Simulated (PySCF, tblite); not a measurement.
# C₆H₉AsOSi: geometry, infrared bands and NMR shifts

Wanted: the infrared bands and NMR shifts of C₆H₉AsOSi (`C#CC(=O)[Si@@H]1CCC[AsH]1`), by calculation.

Computed with tblite 0.8.0 and PySCF 2.14.0, with density-fitted response routines of our own, on a single molecule in the gas phase. Atoms count from 0, in the outputs and in this text.

## (1) Starting geometry

18 atoms, charge 0, multiplicity 1; geometry from: force field or distance geometry start.

Bonds of the start (Å): C0–C1 1.22, C1–C2 1.45, C2–O3 1.25, C2–Si4 1.83, Si4–C5 1.90, C5–C6 1.50, C6–C7 1.51, C7–As8 2.00, As8–Si4 2.33, C0–H9 1.05, Si4–H10 1.45, C5–H11 1.08, C5–H12 1.13, C6–H13 1.11, C6–H14 1.10, C7–H15 1.11, C7–H16 1.09, As8–H17 1.57.

## (2) Geometry optimisation with GFN2-xTB

What the job is given:

```
{"job": {"kind": "relax", "xc": "GFN2-xTB", "basis": "xTB"}, "charge": 0, "multiplicity": 1}
C      3.894000     0.459700     0.087100
C      2.915000    -0.229000     0.325400
C      1.780000    -1.086600     0.616200
O      1.783300    -1.837000     1.614300
Si     0.370900    -0.974700    -0.544400
C     -0.021500     0.862900    -0.803200
C     -1.443000     0.772800    -1.260600
C     -2.333300     0.477100    -0.074300
As    -1.701800    -1.339000     0.463600
H      4.731700     1.052200    -0.120700
H      0.528700    -1.693400    -1.791400
H      0.667900     1.329500    -1.496800
H     -0.002600     1.357100     0.213800
H     -1.471500    -0.023800    -2.038900
H     -1.690200     1.727500    -1.758000
H     -3.405700     0.430500    -0.372000
H     -2.139900     1.171200     0.740100
H     -2.470800    -2.450800    -0.341300
```

The run is started by

```bash
> OMP_NUM_THREADS=1 python probes_run.py task.json out
```

The driver reads the jobs from task.json and runs them one after another.

Standard output:

```text
step      E/eV     max force
  0    -692.64605    3.702
  1    -692.88207    3.867
  2    -693.04334    3.310
  3    -693.15887    2.378
  4    -693.27241    0.840
  5    -693.34395    0.548
  6    -693.36754    0.459
  7    -693.40564    0.405
  8    -693.43694    0.467
  9    -693.46922    0.444
 10    -693.49042    0.331
 11    -693.50589    0.274
 12    -693.51887    0.259
 13    -693.53444    0.287
 14    -693.54857    0.333
 15    -693.55944    0.294
 16    -693.56784    0.282
 17    -693.57536    0.249
 18    -693.58371    0.244
 19    -693.59264    0.229
 20    -693.59915    0.192
 21    -693.60316    0.165
 22    -693.60640    0.142
 23    -693.60985    0.162
 24    -693.61370    0.213
 25    -693.61698    0.189
 26    -693.61889    0.096
 27    -693.61998    0.068
 28    -693.62087    0.079
 29    -693.62180    0.096
 30    -693.62282    0.096
 31    -693.62384    0.067
 32    -693.62471    0.080
 33    -693.62542    0.086
 34    -693.62609    0.080
 35    -693.62688    0.077
 36    -693.62779    0.091
 37    -693.62868    0.084
 38    -693.62941    0.056
 39    -693.63001    0.051
 40    -693.63065    0.059
 41    -693.63141    0.080
 42    -693.63235    0.076
 43    -693.63355    0.092
 44    -693.63512    0.111
 45    -693.63698    0.104
 46    -693.63894    0.132
 47    -693.64076    0.101
 48    -693.64246    0.110
 49    -693.64463    0.144
 50    -693.64760    0.173
 51    -693.65109    0.213
 52    -693.65434    0.173
 53    -693.65679    0.107
 54    -693.65862    0.101
 55    -693.66005    0.129
 56    -693.66171    0.161
 57    -693.66346    0.123
 58    -693.66648    0.174
 59    -693.66758    0.217
 60    -693.66918    0.092
 61    -693.67039    0.105
 62    -693.67126    0.079
 63    -693.67265    0.102
 64    -693.67439    0.091
 65    -693.67585    0.144
 66    -693.67776    0.146
 67    -693.68003    0.136
 68    -693.68090    0.583
 69    -693.68438    0.170
 70    -693.68690    0.094
 71    -693.68960    0.224
 72    -693.69128    0.168
 73    -693.69348    0.103
 74    -693.69537    0.097
 75    -693.69677    0.137
 76    -693.69786    0.202
 77    -693.69884    0.179
 78    -693.69984    0.124
 79    -693.70044    0.068
 80    -693.70118    0.066
 81    -693.70180    0.057
 82    -693.70223    0.064
 83    -693.70251    0.037
 84    -693.70274    0.027
 85    -693.70289    0.026
 86    -693.70298    0.019
 87    -693.70306    0.021
 88    -693.70315    0.020
 89    -693.70325    0.020
 90    -693.70333    0.018
 91    -693.70339    0.021
 92    -693.70347    0.021
 93    -693.70356    0.021
 94    -693.70365    0.020
 95    -693.70372    0.018
 96    -693.70379    0.018
 97    -693.70387    0.021
 98    -693.70395    0.017
 99    -693.70402    0.018
100    -693.70407    0.019
101    -693.70414    0.019
102    -693.70421    0.021
103    -693.70430    0.019
104    -693.70440    0.022
105    -693.70451    0.025
106    -693.70465    0.053
107    -693.70482    0.052
108    -693.70502    0.035
109    -693.70530    0.029
110    -693.70545    0.028
111    -693.70568    0.037
112    -693.70587    0.032
113    -693.70605    0.034
114    -693.70621    0.031
115    -693.70637    0.036
116    -693.70653    0.032
117    -693.70667    0.028
118    -693.70682    0.033
119    -693.70698    0.048
120    -693.70721    0.054
121    -693.70746    0.045
122    -693.70768    0.026
123    -693.70783    0.024
124    -693.70794    0.038
125    -693.70807    0.033
126    -693.70823    0.060
127    -693.70840    0.031
128    -693.70857    0.025
129    -693.70868    0.035
130    -693.70880    0.034
131    -693.70894    0.030
132    -693.70907    0.029
133    -693.70918    0.024
134    -693.70927    0.023
135    -693.70937    0.025
136    -693.70944    0.020
137    -693.70949    0.024
138    -693.70953    0.013
139    -693.70956    0.014
140    -693.70960    0.021
141    -693.70967    0.029
142    -693.70974    0.032
143    -693.70981    0.028
144    -693.70987    0.021
145    -693.70992    0.019
146    -693.70996    0.017
147    -693.71001    0.019
148    -693.71005    0.021
149    -693.71010    0.020
150    -693.71014    0.015
151    -693.71018    0.015
152    -693.71022    0.018
153    -693.71029    0.030
154    -693.71038    0.034
155    -693.71048    0.032
156    -693.71056    0.025
157    -693.71061    0.018
158    -693.71067    0.028
159    -693.71074    0.034
160    -693.71082    0.031
161    -693.71087    0.022
162    -693.71088    0.011
163    -693.71089    0.004
```

Relaxation path: (not every step is listed)

| step | energy from step 0 (eV) | largest force (eV/Å) |
| --- | --- | --- |
| 0 | 0.0000 | 3.7020 |
| 1 | -0.2360 | 3.8666 |
| 2 | -0.3973 | 3.3099 |
| 3 | -0.5128 | 2.3777 |
| 4 | -0.6264 | 0.8399 |
| 5 | -0.6979 | 0.5483 |
| 6 | -0.7215 | 0.4586 |
| 7 | -0.7596 | 0.4047 |
| 8 | -0.7909 | 0.4665 |
| 23 | -0.9638 | 0.1619 |
| 38 | -0.9834 | 0.0565 |
| 53 | -1.0107 | 0.1069 |
| 68 | -1.0349 | 0.5826 |
| 83 | -1.0565 | 0.0369 |
| 98 | -1.0579 | 0.0166 |
| 113 | -1.0600 | 0.0337 |
| 128 | -1.0625 | 0.0249 |
| 143 | -1.0638 | 0.0277 |
| 158 | -1.0646 | 0.0281 |
| 159 | -1.0647 | 0.0339 |
| 160 | -1.0648 | 0.0312 |
| 161 | -1.0648 | 0.0222 |
| 162 | -1.0648 | 0.0108 |
| 163 | -1.0648 | 0.0037 |

Close pairs (by a distance rule), those that changed most:

```
   bond  before (Å)  after (Å)  change (Å)
 C2–Si4       1.829      1.936      +0.107
As8–H17       1.573      1.515      -0.059
 C5–H12       1.131      1.092      -0.039
  C1–C2       1.452      1.418      -0.034
  C2–O3       1.249      1.216      -0.032
  C5–C6       1.496      1.526      +0.030
Si4–H10       1.448      1.475      +0.027
 Si4–C5       1.897      1.922      +0.025
```

The end geometry stands in the next job.

## (3) Harmonic vibrations with GFN2-xTB

What the job is given:

```
{"job": {"kind": "ir", "xc": "GFN2-xTB", "basis": "xTB"}, "charge": 0, "multiplicity": 1}
C      4.130571    -0.091121     0.319154
C      2.987223    -0.323378     0.616373
C      1.611049    -0.595192     0.821550
O      1.065856    -0.661559     1.906747
Si     0.466091    -0.839444    -0.720564
C     -0.187233     0.905011    -1.193062
C     -1.710567     0.820377    -1.179741
C     -2.201488     0.161029     0.104528
As    -1.426278    -1.659201     0.352949
H      5.134370     0.109721     0.082418
H      1.211920    -1.430508    -1.846974
H      0.165022     1.236130    -2.169102
H      0.138543     1.646767    -0.460862
H     -2.043946     0.229407    -2.040188
H     -2.148483     1.818880    -1.278322
H     -3.294263     0.105878     0.116858
H     -1.901341     0.761994     0.969530
H     -2.005807    -2.188472    -0.942469
```

Standard output:

```text
mode    cm-1     km/mol
  1      31.8      1.46
  2      43.0      1.54
  3      80.7      2.83
  4     112.0      1.86
  5     128.8      1.56
  6     213.3      0.94
  7     258.1      0.92
  8     261.6      2.33
  9     307.9      7.94
 10     381.6     19.59
 11     418.0     10.20
 12     463.6     10.54
 13     512.6      8.16
 14     536.6     23.17
 15     551.4    165.05
 16     577.7     46.87
 17     599.0    101.37
 18     655.4     78.02
 19     671.8     49.88
 20     677.1     29.95
 21     688.7      5.62
 22     696.2     13.48
 23     778.2     24.13
 24     826.0     37.43
 25     943.3      1.31
 26     961.5     44.26
 27    1029.9      6.02
 28    1044.6     11.73
 29    1095.3      0.25
 30    1129.4      8.55
 31    1204.6      0.33
 32    1248.8      4.07
 33    1272.3      1.84
 34    1332.8      2.33
 35    1456.0      0.80
 36    1470.0      3.02
 37    1497.2      1.59
 38    1674.6    171.12
 39    1842.4    701.76
 40    2147.8    354.93
 41    2201.5     25.41
 42    2917.3     22.07
 43    2924.7     70.02
 44    2936.8     37.49
 45    2945.9     71.83
 46    2964.5     39.87
 47    2995.0     22.07
 48    3372.0      6.89
```

Which atoms move in the most intense modes:

| cm⁻¹ | km/mol | atoms |
| --- | --- | --- |
| 551 | 165.1 | H10 59 %, Si4 11 % |
| 599 | 101.4 | H10 56 %, H17 11 % |
| 655 | 78.0 | H17 71 % |
| 1675 | 171.1 | C2 60 %, O3 40 % |
| 1842 | 701.8 | H17 98 % |
| 2148 | 354.9 | H10 96 % |
| 2925 | 70.0 | H13 45 %, H14 27 % |
| 2946 | 71.8 | H14 48 %, H13 22 %, H15 20 % |

## (4) Nuclear shieldings: PBE0/pcSseg-1

Same as in step 3 but for these lines:

```diff
@@ -1,2 +1,2 @@
-{"job": {"kind": "ir", "xc": "GFN2-xTB", "basis": "xTB"}, "charge": 0, "multiplicity": 1}
+{"job": {"kind": "nmr", "xc": "PBE0", "basis": "pcSseg-1"}, "charge": 0, "multiplicity": 1}
 C      4.130571    -0.091121     0.319154
```

With the program's defaults for keys left out, this is: GIAO PBE0/pcSseg-1 NMR shielding, non-relativistic, gas phase.

Standard output:

```text
coarse grid: 72256 points
cycle   1  E = -2833.3737388897  dE =  4.283e-01  |g| = 1.052e+00  |ddm| = 4.359e+00
cycle   2  E = -2832.8437316174  dE =  5.300e-01  |g| = 1.837e+00  |ddm| = 2.822e+00
cycle   3  E = -2833.4965651020  dE = -6.528e-01  |g| = 4.320e-01  |ddm| = 2.468e+00
cycle   4  E = -2833.5301361459  dE = -3.357e-02  |g| = 1.087e-01  |ddm| = 4.270e-01
cycle   5  E = -2833.5319738300  dE = -1.838e-03  |g| = 5.036e-02  |ddm| = 1.608e-01
cycle   6  E = -2833.5325930580  dE = -6.192e-04  |g| = 2.128e-02  |ddm| = 6.256e-02
cycle   7  E = -2833.5326980105  dE = -1.050e-04  |g| = 5.792e-03  |ddm| = 1.961e-02
cycle   8  E = -2833.5327058102  dE = -7.800e-06  |g| = 1.603e-03  |ddm| = 6.447e-03
final grid: 151808 points
cycle   9  E = -2833.5327327623  dE =  1.592e-06  |g| = 3.154e-03  |ddm| = 6.635e-03
cycle  10  E = -2833.5327242247  dE =  8.538e-06  |g| = 6.904e-03  |ddm| = 9.226e-03
cycle  11  E = -2833.5327350608  dE = -1.084e-05  |g| = 5.455e-04  |ddm| = 6.071e-03
cycle  12  E = -2833.5327351297  dE = -6.881e-08  |g| = 5.810e-05  |ddm| = 5.932e-04
cycle  13  E = -2833.5327351305  dE = -8.649e-10  |g| = 2.459e-05  |ddm| = 8.053e-05
converged SCF energy = -2833.5327351305

GIAO shielding tensors (ppm)
atom      isotropic    diamagn.    paramagn.     s11        s22        s33       span
  0 C       78.783     258.637    -179.854     43.469     50.625    142.257     98.788
  1 C      103.157     248.791    -145.634     -4.215     13.902    299.782    303.997
  2 C      -46.743     256.358    -303.101   -192.661    -54.899    107.332    299.993
  3 O     -566.348     399.167    -965.515  -1576.655   -530.278    407.889   1984.544
  4 Si     336.768     880.722    -543.953    265.256    325.002    420.048    154.792
  5 C      167.894     251.756     -83.862    150.930    166.535    186.216     35.286
  6 C      148.290     247.134     -98.844    126.985    142.778    175.107     48.122
  7 C      155.474     248.678     -93.204    127.797    161.529    177.097     49.300
  8 As    1728.899    2877.036   -1148.137   1517.190   1615.561   2053.945    536.755
  9 H       27.271      33.445      -6.173     24.627     24.966     32.221      7.594
 10 H       26.166      28.811      -2.645     22.892     24.131     31.475      8.583
 11 H       30.050      30.706      -0.655     24.455     27.789     37.907     13.451
 12 H       31.039      31.806      -0.767     26.224     28.818     38.074     11.850
 13 H       30.608      30.705      -0.097     26.064     28.459     37.301     11.237
 14 H       29.086      28.898       0.188     22.618     27.047     37.592     14.974
 15 H       29.432      29.160       0.272     22.665     27.410     38.221     15.557
 16 H       30.486      30.705      -0.218     25.143     28.199     38.116     12.973
 17 H       29.737      30.285      -0.549     23.118     24.299     41.793     18.676
```

It took 69 s on 1 thread of Arm Neoverse V1, shared host; peak memory 1.1 GiB.

The references, computed at this level on geometries of the same kind, shield at (ppm): 1H TMS 31.72, 13C TMS 186.9, 29Si TMS 349.2, 17O H2O 336.1, 75As AsH3 1989. Their shielding less the atom's gives the shift. The references are single molecules in the gas phase, so shifts against H2O, NH3, PH3, H3PO4 or CFCl3 are not on the usual liquid scales and can be off by tens of ppm. Shifts against hydride references such as AlH4− lie on their own scale.

| atoms | environment | σ (ppm) | δ (ppm) |
| --- | --- | --- | --- |
| C2 | carbonyl carbon | -46.7 | 233.7 |
| C0 | terminal alkyne carbon | 78.8 | 108.1 |
| C1 | alkyne carbon | 103.2 | 83.8 |
| C6 | sp3 CH2 in a ring | 148.3 | 38.6 |
| C7 | sp3 CH2 bonded to As | 155.5 | 31.5 |
| C5 | sp3 CH2 bonded to Si | 167.9 | 19.0 |
| H10 | hydrogen on a silicon bonded to 2 C, As, in a 5-membered ring | 26.17 | 5.55 |
| H9 | hydrogen on a terminal alkyne carbon | 27.27 | 4.45 |
| H14 | hydrogen on an sp3 CH2 in a ring | 29.09 | 2.63 |
| H15 | hydrogen on an sp3 CH2 bonded to As | 29.43 | 2.28 |
| H17 | hydrogen on an arsenic bonded to C, Si, in a 5-membered ring | 29.74 | 1.98 |
| H11 | hydrogen on an sp3 CH2 bonded to Si | 30.05 | 1.67 |
| H16 | hydrogen on an sp3 CH2 bonded to As | 30.49 | 1.23 |
| H13 | hydrogen on an sp3 CH2 in a ring | 30.61 | 1.11 |
| H12 | hydrogen on an sp3 CH2 bonded to Si | 31.04 | 0.68 |
| O3 | carbonyl oxygen | -566.3 | 902.4 |
| Si4 | silicon bonded to 2 C, As, H, in a 5-membered ring | 336.8 | 12.4 |
| As8 | arsenic bonded to C, Si, H, in a 5-membered ring | 1729 | 260 |

Charges from the same density, by scheme (e):

```
atoms  Mulliken    IAO  Hirshfeld  ESP fit
   C0     -0.33  -0.17      -0.06    -0.29
   C1      0.34  -0.06      -0.04    -0.20
   C2     -0.05   0.12       0.07     0.57
   O3     -0.33  -0.37      -0.20    -0.43
  Si4      0.73   0.61       0.28     0.24
   C5     -0.50  -0.52      -0.16    -0.19
   C6     -0.21  -0.24      -0.07     0.01
   C7     -0.35  -0.42      -0.11    -0.04
  As8     -0.21   0.13       0.08    -0.23
```

Mayer bond orders: C0–C1 2.29, C1–C2 0.99, C2–O3 1.89, C2–Si4 0.75, Si4–C5 0.93, C5–C6 1.04, C6–C7 1.01, C7–As8 1.00, As8–Si4 0.93.

Ring of atoms Si4, C5, C6, C7, As8: NICS(0) -6.1, NICS(1) -5.0, NICS(1)zz -2.4 ppm (means of both faces).

## (5) What came out

| quantity | value |
| --- | --- |
| strongest single infrared mode (GFN2-xTB) | 1842 cm⁻¹, 702 km/mol |
| zero-point energy (GFN2-xTB) | 78.7 kcal/mol |
| 13C shifts against TMS (PBE0/pcSseg-1) | 233.7, 108.1, 83.8, 38.6, 31.5, 19.0 ppm |
| 1H shifts against TMS (PBE0/pcSseg-1) | 5.55, 4.45, 2.63, 2.28, 1.98, 1.67, 1.23, 1.11, 0.68 ppm |
| 17O shifts against H2O (PBE0/pcSseg-1) | 902.4 ppm |
| 29Si shifts against TMS (PBE0/pcSseg-1) | 12.4 ppm |
| 75As shifts against AsH3 (PBE0/pcSseg-1) | 260 ppm |

In words: Relaxing lowered the energy by 1.065 eV in 163 steps; the close pair that moved most is C2–Si4, from 1.829 to 1.936 Å. All 48 modes are real, so the xTB geometry is a minimum. The strongest single mode, at 1842 cm⁻¹, moves mainly H17. GFN2-xTB is a fitted tight-binding method: band positions and strengths are rough. Its intensities can rank the bands wrongly. At PBE0/pcSseg-1: The widest tensor belongs to O3: span 1985 ppm, with a paramagnetic part of -966 ppm. Spin-orbit coupling is left out, which matters for shieldings and couplings at and beside the heavy atoms.
